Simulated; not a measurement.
# Nb2C: a trial structure relaxed, part 3 of 4

Aim: relax Nb2C from this start, CaCl2 type (Pnnm, No. 58), and see where it ends.

DFT PBE, scalar-relativistic, plane waves, PAW. Earlier steps stand in the parts before.

## (4) Full relaxation (candidate A)

File input.yaml:

```yaml
crystal:
  lattice:
    - [4.9571627064, 0.0, 0.0]
    - [0.0, 5.4948760643, 0.0]
    - [0.0, 0.0, 3.0960060201]
  atoms:
    - { symbol: Nb, position: [0.2555041865, 0.8442198094, 0.5] }
    - { symbol: Nb, position: [0.7555041865, 0.6557801906, 0.0] }
    - { symbol: Nb, position: [0.7444958135, 0.1557801906, 0.5] }
    - { symbol: Nb, position: [0.2444958135, 0.3442198094, 0.0] }
    - { symbol: C, position: [0.5, 0.5, 0.5] }
    - { symbol: C, position: [0.0, 0.0, 0.0] }
basis:
  ecutwfc: 420
kpoints:
  mp_grid: { grid: [8, 8, 12] }
hamiltonian:
  xc: pbe
scf:
  occupations: { method: gaussian, width: 0.1 }
output:
  forces: true
  stress: true
  eigenvalues: true
  write_density: true
  write_potential: true
  elf: true
  volumetric_format: npy
relax:
  adjacent_minimum: "off"
  f_tol: 0.01
  max_steps: 80
  cell: { stress_tol: 0.05 }
```

Run with:

```sh
$ dft run input.yaml --threads 1 --pin off --max-ram 2560MiB --backend cpu --events-out ev --progress --plain --runs-dir out
```

The program printed:

```text
Warning: RAYON_NUM_THREADS=1 ignored (pool sized by the plan → 1); use --threads N
Engine: dft, x86_64-unknown-linux-gnu
Pseudopotentials: kind: paw
Pseudopotential: Nb, paw, valence charge 13, recommended cutoff 420 eV (normal), Nb.paw
Pseudopotential: C, paw, valence charge 4, recommended cutoff 420 eV (normal), C.paw
Functional definition: PBE
  parameter kappa = 0.804
  parameter beta = 0.06672455060314922
  exchange = pbe_x(kappa = kappa, mu = beta*pi^2/3)
  correlation = pbe_c(beta = beta)
Crystal: 6 atoms, lattice volume = 84.332 Å³
Basis set: ecut = 420 eV, 1665 PW (Γ), exchange–correlation on 72×80×48 points (8 copies of the dense FFT grid, shifted against one another)
Bands: 36, of which v1, the nominal top of the filled ones, is band 30 counted from 1 (29 counted from 0)
Symmetry: 8 space group operations
Space group: Pnnm (ITA 58), of the structure as read, at distance tolerance 4.4e-5 Å
k-points: 175 of 768
Non-local potential: Nb, projectors of the file, l = 0: 3, l = 1: 2, l = 2: 2, l = 3: 1
Non-local potential: C, projectors of the file, l = 0: 2, l = 1: 2, l = 2: 1
PAW form: soft (Blöchl's): semilocal exchange-correlation on the pseudo side does not see the compensation charge
PAW one-centre angular grid: Nb, 590 points (default); XC on 64 Gauss nodes
PAW one-centre angular grid: C, 110 points (default); XC on 64 Gauss nodes
Initial density: superposition of atomic densities (neutral atoms: chi_scale 0, normalization atom), corrected by the library's trained network
Initial wavefunctions: pseudopotential atomic-orbital guess
Functional: x = pbe(κ = 0.804, μ = 0.2195149727645171), c = pbe(β = 0.06672455060314922)
SCF iter   1: F=—  HF=-18714.102470 eV  |F-HF|=—  |Δ(HF+E_count)|=         —  Δρ=6.33e-3  dr2=2.52e-2  ethr=1.77e-3  ⟨swp⟩=4.5  Hψ=24131  notcnv=0
preconditioner: auto → Kerker (q_TF=auto, 2.578 Å⁻¹)  [metal: Δε(μ)=0.010 eV  Ē_g=5.716 eV  σ=0.100 eV  W_gap=0.06  n_scr=22 (ndim 8)  ℏωp=21.4 eV  f_vac=0.000  D(μ)=2.80/eV (n_scr^D=20)]
SCF iter   2: F=—  HF=-18714.097122 eV  |F-HF|=—  |Δ(HF+E_count)|=   5.35e-3  Δρ=3.40e-3  dr2=7.40e-3  ethr=4.20e-5  ⟨swp⟩=1.0  Hψ=7705  notcnv=0
SCF iter   3: F=—  HF=-18714.095522 eV  |F-HF|=—  |Δ(HF+E_count)|=   1.60e-3  Δρ=5.28e-4  dr2=2.62e-4  ethr=1.23e-5  ⟨swp⟩=2.6  Hψ=10612  notcnv=0
SCF iter   4: F=—  HF=-18714.095466 eV  |F-HF|=—  |Δ(HF+E_count)|=   5.61e-5  Δρ=1.26e-4  dr2=1.53e-5  ethr=4.37e-7  ⟨swp⟩=2.1  Hψ=8028  notcnv=0
SCF iter   5: F=—  HF=-18714.095462 eV  |F-HF|=—  |Δ(HF+E_count)|=   3.94e-6  Δρ=2.79e-5  dr2=7.24e-7  ethr=2.55e-8  ⟨swp⟩=2.1  Hψ=8429  notcnv=0
SCF iter   6: F=-18714.095462 eV  HF=-18714.095462 eV  |F-HF|=1.20e-8  |Δ(HF+E_count)|=   1.01e-7  Δρ=5.62e-6  dr2=3.34e-8  ethr=1.67e-10  ⟨swp⟩=11.2  Hψ=40483  notcnv=0
SCF 1 converged in 6 iterations: F = -18714.095462 eV  dr2 = 3.34e-8
relax step   1: F+E_penalty+E_count = -18714.09546229 eV  Δ(F+E_penalty+E_count) = +0.000e0 eV  max|allowed force component| = 6.130e-2 eV/Å  Δτ_max = 0.0000 Å  P = +0.108 GPa  Ω = 84.332 Å³  (6 SCF iters, dr2 threshold 1.00e-7 eV, accepted)
Crystal: 6 atoms, lattice volume = 84.003 Å³
Basis set: ecut = 420 eV, 1653 PW (Γ), exchange–correlation on 72×80×48 points (8 copies of the dense FFT grid, shifted against one another)
Initial density: handed on by an earlier stage of this run
Initial wavefunctions: those handed on with the density
iter 1 solved again at ethr=7.87e-6 eV; its pass at ethr=3.10e-3 eV (dr2=4.72e-3 eV) is discarded
SCF iter   1: F=—  HF=-18714.093419 eV  |F-HF|=—  |Δ(HF+E_count)|=         —  Δρ=2.99e-3  dr2=4.73e-3  ethr=7.87e-6  ⟨swp⟩=2.0  Hψ=34309  notcnv=0
preconditioner: auto → Kerker (q_TF=auto, 2.579 Å⁻¹)  [metal: Δε(μ)=0.011 eV  Ē_g=5.711 eV  σ=0.100 eV  W_gap=0.06  n_scr=22 (ndim 8)  ℏωp=21.4 eV  f_vac=0.000  D(μ)=2.81/eV (n_scr^D=20)]
SCF iter   2: F=—  HF=-18714.092889 eV  |F-HF|=—  |Δ(HF+E_count)|=   5.30e-4  Δρ=1.78e-3  dr2=1.71e-3  ethr=7.87e-6  ⟨swp⟩=1.0  Hψ=6310  notcnv=0
SCF iter   3: F=—  HF=-18714.092610 eV  |F-HF|=—  |Δ(HF+E_count)|=   2.79e-4  Δρ=2.36e-4  dr2=4.15e-5  ethr=2.84e-6  ⟨swp⟩=2.6  Hψ=10925  notcnv=0
SCF iter   4: F=—  HF=-18714.092610 eV  |F-HF|=—  |Δ(HF+E_count)|=   7.23e-7  Δρ=6.84e-5  dr2=1.73e-6  ethr=6.92e-8  ⟨swp⟩=2.7  Hψ=11011  notcnv=0
iter 5 did not close the SCF: its close was put off for the readings that it lacked (scf_convergence_deferred on its scf_iter line)
SCF iter   5: F=-18714.092610 eV  HF=-18714.092610 eV  |F-HF|=6.04e-9  |Δ(HF+E_count)|=   6.10e-7  Δρ=9.35e-6  dr2=5.62e-8  ethr=2.89e-9  ⟨swp⟩=2.6  Hψ=9728  notcnv=0
SCF iter   6: F=-18714.092610 eV  HF=-18714.092610 eV  |F-HF|=4.29e-10  |Δ(HF+E_count)|=   3.95e-9  Δρ=1.45e-6  dr2=1.68e-9  ethr=9.37e-11  ⟨swp⟩=5.4  Hψ=36613  notcnv=0
SCF 2 converged in 6 iterations: F = -18714.092610 eV  dr2 = 1.68e-9
relax step   2: F+E_penalty+E_count = -18714.09261028 eV  Δ(F+E_penalty+E_count) = +2.852e-3 eV  max|allowed force component| = 9.702e-2 eV/Å  Δτ_max = 0.0205 Å  P = +0.464 GPa  Ω = 84.003 Å³  energy of the carried Pulay correction = +2.891e-4 eV  (6 SCF iters, dr2 threshold 6.00e-7 eV, rejected (line search))
Crystal: 6 atoms, lattice volume = 84.372 Å³
Basis set: ecut = 420 eV, 1657 PW (Γ), exchange–correlation on 72×80×48 points (8 copies of the dense FFT grid, shifted against one another)
iter 1 solved again at ethr=2.00e-6 eV; its pass at ethr=3.10e-3 eV (dr2=1.20e-3 eV) is discarded
SCF iter   1: F=—  HF=-18714.098424 eV  |F-HF|=—  |Δ(HF+E_count)|=         —  Δρ=1.62e-3  dr2=1.20e-3  ethr=2.00e-6  ⟨swp⟩=2.0  Hψ=35961  notcnv=0
preconditioner: auto → Kerker (q_TF=auto, 2.578 Å⁻¹)  [metal: Δε(μ)=0.007 eV  Ē_g=5.700 eV  σ=0.100 eV  W_gap=0.04  n_scr=22 (ndim 8)  ℏωp=21.4 eV  f_vac=0.000  D(μ)=2.80/eV (n_scr^D=20)]
SCF iter   2: F=—  HF=-18714.098330 eV  |F-HF|=—  |Δ(HF+E_count)|=   9.42e-5  Δρ=9.83e-4  dr2=4.84e-4  ethr=2.00e-6  ⟨swp⟩=1.0  Hψ=6300  notcnv=0
SCF iter   3: F=—  HF=-18714.098273 eV  |F-HF|=—  |Δ(HF+E_count)|=   5.65e-5  Δρ=9.22e-5  dr2=3.16e-6  ethr=8.07e-7  ⟨swp⟩=2.8  Hψ=11101  notcnv=0
SCF iter   4: F=—  HF=-18714.098274 eV  |F-HF|=—  |Δ(HF+E_count)|=   1.22e-6  Δρ=1.30e-5  dr2=1.02e-7  ethr=5.27e-9  ⟨swp⟩=2.7  Hψ=11717  notcnv=0
SCF iter   5: F=—  HF=-18714.098274 eV  |F-HF|=—  |Δ(HF+E_count)|=   1.64e-8  Δρ=2.79e-6  dr2=6.15e-9  ethr=1.71e-10  ⟨swp⟩=2.9  Hψ=10517  notcnv=0
SCF iter   6: F=—  HF=-18714.098274 eV  |F-HF|=—  |Δ(HF+E_count)|=  6.55e-11  Δρ=5.72e-7  dr2=2.53e-10  ethr=1.02e-11  ⟨swp⟩=2.0  Hψ=8418  notcnv=0
SCF iter   7: F=-18714.098274 eV  HF=-18714.098274 eV  |F-HF|=1.82e-11  |Δ(HF+E_count)|=  1.09e-11  Δρ=1.42e-7  dr2=1.79e-11  ethr=1.00e-12  ⟨swp⟩=6.1  Hψ=28492  notcnv=0
SCF 3 converged in 7 iterations: F = -18714.098274 eV  dr2 = 1.79e-11
relax step   3: F+E_penalty+E_count = -18714.09827441 eV  Δ(F+E_penalty+E_count) = -2.812e-3 eV  max|allowed force component| = 9.102e-3 eV/Å  Δτ_max = 0.0095 Å  P = -0.244 GPa  Ω = 84.372 Å³  energy of the carried Pulay correction = -3.500e-5 eV  (7 SCF iters, accepted)
Crystal: 6 atoms, lattice volume = 84.253 Å³
iter 1 solved again at ethr=1.77e-7 eV; its pass at ethr=3.10e-3 eV (dr2=1.06e-4 eV) is discarded
SCF iter   1: F=—  HF=-18714.098458 eV  |F-HF|=—  |Δ(HF+E_count)|=         —  Δρ=3.18e-4  dr2=9.86e-5  ethr=1.77e-7  ⟨swp⟩=2.3  Hψ=29858  notcnv=0
preconditioner: auto → Kerker (q_TF=auto, 2.578 Å⁻¹)  [metal: Δε(μ)=0.013 eV  Ē_g=5.707 eV  σ=0.100 eV  W_gap=0.07  n_scr=22 (ndim 8)  ℏωp=21.4 eV  f_vac=0.000  D(μ)=2.81/eV (n_scr^D=20)]
SCF iter   2: F=—  HF=-18714.098441 eV  |F-HF|=—  |Δ(HF+E_count)|=   1.73e-5  Δρ=1.48e-4  dr2=1.84e-5  ethr=1.64e-7  ⟨swp⟩=2.0  Hψ=7748  notcnv=0
SCF iter   3: F=—  HF=-18714.098437 eV  |F-HF|=—  |Δ(HF+E_count)|=   3.61e-6  Δρ=3.28e-5  dr2=6.58e-7  ethr=3.07e-8  ⟨swp⟩=2.0  Hψ=8310  notcnv=0
iter 4 did not close the SCF: its close was put off for the readings that it lacked (scf_convergence_deferred on its scf_iter line)
SCF iter   4: F=-18714.098437 eV  HF=-18714.098437 eV  |F-HF|=9.46e-10  |Δ(HF+E_count)|=   6.56e-8  Δρ=4.23e-6  dr2=1.05e-8  ethr=1.10e-9  ⟨swp⟩=2.3  Hψ=8775  notcnv=0
iter 5 did not close the SCF: its close was put off for the readings that it lacked (scf_convergence_deferred on its scf_iter line)
SCF iter   5: F=-18714.098437 eV  HF=-18714.098437 eV  |F-HF|=2.44e-10  |Δ(HF+E_count)|=  1.27e-10  Δρ=7.64e-7  dr2=5.09e-10  ethr=1.76e-11  ⟨swp⟩=2.1  Hψ=8810  notcnv=0
SCF iter   6: F=-18714.098437 eV  HF=-18714.098437 eV  |F-HF|=7.28e-12  |Δ(HF+E_count)|=  2.55e-11  Δρ=1.72e-7  dr2=2.43e-11  ethr=1.00e-12  ⟨swp⟩=4.1  Hψ=31008  notcnv=0
the search or the solves at the SCF's close seem to have found levels that the self-consistency loop had missed (the run counts 1). By its estimate they hold under 1e-12 electrons; where the run keeps them, the occupations were computed again with them
SCF 4 converged in 6 iterations: F = -18714.098437 eV  dr2 = 2.43e-11
relax step   4: F+E_penalty+E_count = -18714.09843709 eV  Δ(F+E_penalty+E_count) = -1.627e-4 eV  max|allowed force component| = 5.743e-3 eV/Å  Δτ_max = 0.0011 Å  P = +0.106 GPa  Ω = 84.253 Å³  energy of the carried Pulay correction = +6.961e-5 eV  (6 SCF iters, dr2 threshold 1.83e-7 eV, accepted)
Crystal: 6 atoms, lattice volume = 84.287 Å³
iter 1 solved again at ethr=2.24e-8 eV; its pass at ethr=3.10e-3 eV (dr2=1.34e-5 eV) is discarded
SCF iter   1: F=—  HF=-18714.098431 eV  |F-HF|=—  |Δ(HF+E_count)|=         —  Δρ=1.17e-4  dr2=1.27e-5  ethr=2.24e-8  ⟨swp⟩=2.0  Hψ=30133  notcnv=0
preconditioner: auto → Kerker (q_TF=auto, 2.578 Å⁻¹)  [metal: Δε(μ)=0.012 eV  Ē_g=5.703 eV  σ=0.100 eV  W_gap=0.07  n_scr=22 (ndim 8)  ℏωp=21.4 eV  f_vac=0.000  D(μ)=2.81/eV (n_scr^D=20)]
SCF iter   2: F=—  HF=-18714.098429 eV  |F-HF|=—  |Δ(HF+E_count)|=   2.04e-6  Δρ=5.52e-5  dr2=2.33e-6  ethr=2.12e-8  ⟨swp⟩=2.0  Hψ=7757  notcnv=0
SCF iter   3: F=—  HF=-18714.098429 eV  |F-HF|=—  |Δ(HF+E_count)|=   4.82e-7  Δρ=1.19e-5  dr2=8.07e-8  ethr=3.88e-9  ⟨swp⟩=2.0  Hψ=7979  notcnv=0
iter 4 did not close the SCF: its close was put off for the readings that it lacked (scf_convergence_deferred on its scf_iter line)
SCF iter   4: F=-18714.098429 eV  HF=-18714.098429 eV  |F-HF|=3.64e-10  |Δ(HF+E_count)|=   1.16e-8  Δρ=1.62e-6  dr2=1.54e-9  ethr=1.34e-10  ⟨swp⟩=2.1  Hψ=8059  notcnv=0
iter 5 did not close the SCF: its close was put off for the readings that it lacked (scf_convergence_deferred on its scf_iter line)
SCF iter   5: F=-18714.098429 eV  HF=-18714.098429 eV  |F-HF|=6.55e-11  |Δ(HF+E_count)|=  2.07e-10  Δρ=3.12e-7  dr2=1.08e-10  ethr=2.57e-12  ⟨swp⟩=2.0  Hψ=8712  notcnv=0
SCF iter   6: F=-18714.098429 eV  HF=-18714.098429 eV  |F-HF|=3.64e-12  |Δ(HF+E_count)|=  1.09e-11  Δρ=5.83e-8  dr2=2.14e-12  ethr=1.00e-12  ⟨swp⟩=4.7  Hψ=27545  notcnv=0
SCF 5 converged in 6 iterations: F = -18714.098429 eV  dr2 = 2.14e-12
relax step   5: F+E_penalty+E_count = -18714.09842888 eV  Δ(F+E_penalty+E_count) = +8.204e-6 eV  max|allowed force component| = 1.381e-4 eV/Å  Δτ_max = 0.0004 Å  P = -0.002 GPa  Ω = 84.287 Å³  energy of the carried Pulay correction = +3.995e-5 eV  (6 SCF iters, accepted)
Initial wavefunctions: pseudopotential atomic-orbital guess (no wavefunctions were taken with the density)
iter 1 solved again at ethr=9.34e-9 eV; its pass at ethr=3.10e-3 eV (dr2=5.60e-6 eV) is discarded
SCF iter   1: F=—  HF=-18714.098378 eV  |F-HF|=—  |Δ(HF+E_count)|=         —  Δρ=1.80e-5  dr2=2.05e-8  ethr=9.34e-9  ⟨swp⟩=3.7  Hψ=43606  notcnv=0
SCF iter   2: F=—  HF=-18714.098378 eV  |F-HF|=—  |Δ(HF+E_count)|=   2.85e-7  Δρ=9.38e-6  dr2=5.63e-9  ethr=3.42e-11  ⟨swp⟩=2.0  Hψ=9631  notcnv=0
iter 3 did not close the SCF: its close was put off for the readings that it lacked (scf_convergence_deferred on its scf_iter line)
SCF iter   3: F=-18714.098378 eV  HF=-18714.098378 eV  |F-HF|=4.00e-11  |Δ(HF+E_count)|=   8.64e-8  Δρ=3.56e-7  dr2=2.19e-11  ethr=9.38e-12  ⟨swp⟩=2.2  Hψ=9667  notcnv=0
iter 4 did not close the SCF: its close was put off for the readings that it lacked (scf_convergence_deferred on its scf_iter line)
SCF iter   4: F=-18714.098378 eV  HF=-18714.098378 eV  |F-HF|=3.64e-12  |Δ(HF+E_count)|=  4.37e-11  Δρ=5.78e-8  dr2=1.00e-12  ethr=1.00e-12  ⟨swp⟩=1.0  Hψ=6300  notcnv=0
iter 5 did not close the SCF: its close was put off for the readings that it lacked (scf_convergence_deferred on its scf_iter line)
SCF iter   5: F=-18714.098378 eV  HF=-18714.098378 eV  |F-HF|=3.64e-12  |Δ(HF+E_count)|=    0.00e0  Δρ=1.51e-8  dr2=1.55e-13  ethr=1.00e-12  ⟨swp⟩=1.0  Hψ=6300  notcnv=0
iter 6 did not close the SCF: its close was put off for the readings that it lacked (scf_convergence_deferred on its scf_iter line)
SCF iter   6: F=-18714.098378 eV  HF=-18714.098378 eV  |F-HF|=3.64e-12  |Δ(HF+E_count)|=    0.00e0  Δρ=5.43e-9  dr2=2.70e-14  ethr=1.00e-12  ⟨swp⟩=1.0  Hψ=6300  notcnv=0
SCF iter   7: F=-18714.098378 eV  HF=-18714.098378 eV  |F-HF|=7.28e-12  |Δ(HF+E_count)|=  3.64e-12  Δρ=1.09e-9  dr2=1.24e-15  ethr=1.00e-12  ⟨swp⟩=2.3  Hψ=16626  notcnv=0
SCF 6 converged in 7 iterations: F = -18714.098378 eV  dr2 = 1.24e-15
relax step   6: F+E_penalty+E_count = -18714.09837819 eV  Δ(F+E_penalty+E_count) = +5.069e-5 eV  max|allowed force component| = 1.592e-4 eV/Å  Δτ_max = 0.0000 Å  P = -0.003 GPa  Ω = 84.287 Å³  stress off target by 1.13e-2 GPa  SCF on the basis re-selected at this cell (its energy is not comparable with the rows above)  (7 SCF iters)
basis re-selected at this cell: Δ(F+E_penalty+E_count) = +5.069e-5 eV, ΔP = -0.001 GPa vs the last step (what re-selecting the basis moved, of the pressure what is left beyond the Pulay correction that the steps carried, after the strain that the cell walked since its last selection, with what the two solves' SCF thresholds leave and, on support functions, any second-order correction that the steps lacked; it is no measure of the basis error at this ecutwfc). This SCF's stress stands 1.13e-2 GPa from its target on what of the cell is left free (relax.cell.stress_tol is 5.00e-2 GPa) and its largest allowed force component is 1.59e-4 eV/Å (relax.f_tol is 1.00e-2 eV/Å): within both
SCF converged after 7 iterations
Free energy (F): -18714.098378 eV
Harris-Foulkes:  -18714.098378 eV  (|F-HF|=7.28e-12)
Internal energy: -18714.084333 eV  (E = F + TS)
E sigma→0 (E₀):  -18714.091355 eV
Entropy (-TS):   -0.014046 eV (-2.341 meV/atom)
Fermi energy:    17.132842 eV
--- Per-component energies (eV) ---
  E_band       = -259.252842
  E_kinetic    = 1755.257809
  E_local      = -2973.120620  (includes V_loc(G=0)·N_el)
  E_nonlocal   = 525.661885
  E_hartree    = 923.266345
  E_xc         = -800.659392
  E_vxc        = -974.131531  (∫ρ·V_xc dr)
  E_paw        = -12488.961572  (= ΣΔE_a)
  E_vpaw       = -439.453112  (= ΣTr[D̂ρ^β])
  E_aug_tail   = 0.000036  (compensation charges beyond the density's cutoff)
  E_ewald      = -5655.528824
  E_smearing   = -0.014046  (= −TS)
  E_closure    = 0.000000  (closes the sum)
  Σ components = -18714.098378   (vs F -18714.098378, Δ=0.00e0)
--- Forces (eV/Å), atoms counted from 1 ---
  atom   1  Nb     0.00015917     0.00006172     0.00000000
  atom   2  Nb     0.00015917    -0.00006172     0.00000000
  atom   3  Nb    -0.00015917    -0.00006172    -0.00000000
  atom   4  Nb    -0.00015917     0.00006172    -0.00000000
  atom   5  C      0.00000000     0.00000000     0.00000000
  atom   6  C     -0.00000000     0.00000000     0.00000000
  max |Σ_I F_I| component: 1.73e-18 eV/Å
--- Stress (GPa, compression-positive) ---
       -0.011322      -0.000000       0.000000
       -0.000000      -0.003283       0.000000
        0.000000       0.000000       0.005079
  P = ⅓ Tr σ = -0.0032 GPa (-0.032 kbar)
--- Band table (eV; the first three rows and the last of 175) ---
  k-point 0: bands = ["-37.7018", "-37.5714", "-37.5531", "-37.5486", "-14.3222", "-14.0207", "-13.9210", "-13.7853", "-13.6683", "-13.6123", "-13.4688", "-13.4675", "-13.4350", "-13.3860", "-13.2874", "-13.2603", "5.2160", "7.2343", "11.3113", "11.7836", "13.0740", "13.1653", "13.3709", "14.2092", "14.3485", "15.4035", "16.5349", "16.9021", "17.3438", "17.3451", "17.6088", "17.6371", "17.7158", "18.2537", "18.5272", "20.0729"]
  k-point 1: bands = ["-37.6962", "-37.5680", "-37.5504", "-37.5481", "-14.3065", "-14.0105", "-13.9085", "-13.7748", "-13.6960", "-13.6191", "-13.5028", "-13.4847", "-13.4697", "-13.4179", "-13.2911", "-13.2641", "5.2939", "7.2332", "11.4387", "11.9173", "12.7942", "13.2116", "13.5942", "14.1904", "14.3822", "15.1850", "16.5540", "16.8590", "17.2853", "17.2862", "17.3351", "17.5109", "17.7623", "17.8675", "19.1094", "19.9684"]
  k-point 2: bands = ["-37.6803", "-37.5589", "-37.5473", "-37.5431", "-14.2620", "-13.9848", "-13.8738", "-13.7649", "-13.7472", "-13.6402", "-13.5934", "-13.5702", "-13.5620", "-13.4646", "-13.3055", "-13.2767", "5.5071", "7.2149", "11.7913", "12.2693", "12.3905", "13.3173", "13.8928", "14.1232", "14.1854", "15.0726", "16.2804", "16.5335", "16.7279", "16.9442", "17.0018", "17.7526", "18.0316", "18.2908", "19.4512", "19.8304"]
  k-point 174: bands = ["-37.5529", "-37.5529", "-37.5434", "-37.5434", "-14.2505", "-14.2505", "-14.1545", "-14.1545", "-13.6331", "-13.6331", "-13.5775", "-13.5775", "-13.5685", "-13.5685", "-13.4008", "-13.4008", "6.5065", "6.5065", "12.4178", "12.4178", "12.8873", "12.8873", "13.2341", "13.2341", "15.2117", "15.2117", "15.3306", "15.3306", "17.7266", "17.7266", "18.1219", "18.1219", "19.1181", "19.1181", "20.5626", "20.5626"]
--- Relaxed structure (5 steps of the walk, 4 accepted, 1 SCFs on fresh bases) ---
  F+E_penalty+E_count = -18714.09837819 eV   max|allowed force component| = 1.592e-4 eV/Å   (the final SCF, on the basis selected at the relaxed cell)
  cell:  # Å, volume = 84.2865 Å³
    - [4.948348537195896, 4.353936614056133e-34, -4.354176516309121e-34]
    - [4.826462523561759e-34, 5.517794552491944, 2.413241377806165e-34]
    - [-2.7194097723818633e-34, 1.3597048861909317e-34, 3.086969283791409]
  atoms:
    - { symbol: Nb, position: [0.25725945023325986, 0.8452023105644031, 0.5] }
    - { symbol: Nb, position: [0.7572594502332599, 0.6547976894355969, -1.0691058840368783e-50] }
    - { symbol: Nb, position: [0.7427405497667401, 0.15479768943559694, 0.5] }
    - { symbol: Nb, position: [0.24274054976674012, 0.34520231056440304, 4.0091470651382935e-51] }
    - { symbol: C, position: [0.5, 0.49999999999999994, 0.5] }
    - { symbol: C, position: [-9.113094162090726e-22, 2.6308198396672936e-20, -2.897817305224548e-70] }
```

It took 4 min on 1 thread of Intel Xeon at 2.70GHz, shared host; peak memory 0.67 GiB.

The steps of the relaxation:

```csv
step,energy from step 1 (eV/cell),largest force component (eV/Å),pressure (GPa),volume (Å³)
1,0.0000,0.0613,0.11,84.33
2,0.0029,0.0970,0.46,84.00
3,-0.0028,0.0091,-0.24,84.37
4,-0.0030,0.0057,0.11,84.25
5,-0.0030,0.0001,0.00,84.29
6,-0.0029,0.0002,0.00,84.29
```

Step 1 is the start. Step 6 repeats the geometry before it on a plane-wave basis chosen anew for that cell, so its energy need not be comparable with the rows above. Step 2 was tried and not accepted.

|  | before | after | change |
| --- | --- | --- | --- |
| a (Å) | 4.957 | 4.948 | -0.2 % |
| b (Å) | 5.495 | 5.518 | +0.4 % |
| c (Å) | 3.096 | 3.087 | -0.3 % |
| volume (Å³/atom) | 14.06 | 14.05 | -0.1 % |
| shortest distance (Å) | 2.176 | 2.175 | 0.0 % |
| space group (0.01 Å) | Pnnm | Pnnm | same |

The run keeps the 8 symmetry operations of the start, so it could not have lowered the symmetry.

Density in a lattice plane of the grid's cell (edges 4.95 and 5.52 Å, at 0.500 of the third edge), which holds Nb and C.

Ten even steps from ' ' (0.14 e/Å³) to '@' (5.14 e/Å³):
```
      ::==****++--..                        
    ..++%%@@@@@@**::                        
    ::**@@@@%%@@##--..                      
    ::++%%@@@@@@**--                        
    ..--++####**--..                        
      ..::::::::..                          
                    ....                    
                  ..::::::..                
                ..::::--::::..              
                ..::------::..              
                ..::::--::::..              
                  ..::::::..                
                      ....                  
                            ..::::::::..    
                          ..--**####++--..  
                          --**@@@@@@%%++::  
                        ..--##@@%%@@@@**::  
                          ::**@@@@@@%%++..  
                          ..--++****==::    
        ....::....          ....::....      
```
Columns run along the first of these edges and rows up along the second, over one cell in 22 and 20 even steps from the bottom left corner. Atoms in the plane (fractional): Nb at (0.26, 0.85), Nb at (0.74, 0.15), C at (0.50, 0.50).

ELF in the same plane.

Values, 12 rows by 10 columns:
```
0.17 0.43 0.75 0.70 0.61 0.30 0.48 0.28 0.17 0.23
0.16 0.60 0.52 0.38 0.70 0.21 0.55 0.52 0.39 0.35
0.26 0.47 0.79 0.77 0.42 0.21 0.43 0.38 0.35 0.41
0.42 0.24 0.29 0.27 0.34 0.64 0.61 0.36 0.27 0.38
0.47 0.36 0.25 0.48 0.75 0.59 0.76 0.55 0.28 0.34
0.46 0.38 0.36 0.67 0.67 0.02 0.67 0.67 0.36 0.38
0.47 0.34 0.28 0.55 0.76 0.59 0.75 0.48 0.25 0.36
0.42 0.38 0.27 0.36 0.61 0.64 0.34 0.27 0.29 0.24
0.26 0.41 0.35 0.38 0.43 0.21 0.42 0.77 0.79 0.47
0.16 0.35 0.39 0.52 0.55 0.21 0.70 0.38 0.52 0.60
0.17 0.23 0.17 0.28 0.48 0.30 0.61 0.70 0.75 0.43
0.22 0.14 0.42 0.50 0.29 0.37 0.29 0.50 0.42 0.14
```
Columns run along the first of these edges and rows up along the second, over one cell in 10 and 12 even steps from the bottom left corner. Atoms in the plane (fractional): Nb at (0.26, 0.85), Nb at (0.74, 0.15), C at (0.50, 0.50).

Both are smooth fields of the valence electrons: close to the nuclei they are not physical.

Maxima of ELF outside the ion cores: 0.79 in the shell around C, 0.7 Å from C; 0.79 beside C, off the lines to its neighbours, 0.8 Å from C; 0.59 between the atoms, 1.8 Å from Nb.

(Continued in part 4 of 4.)
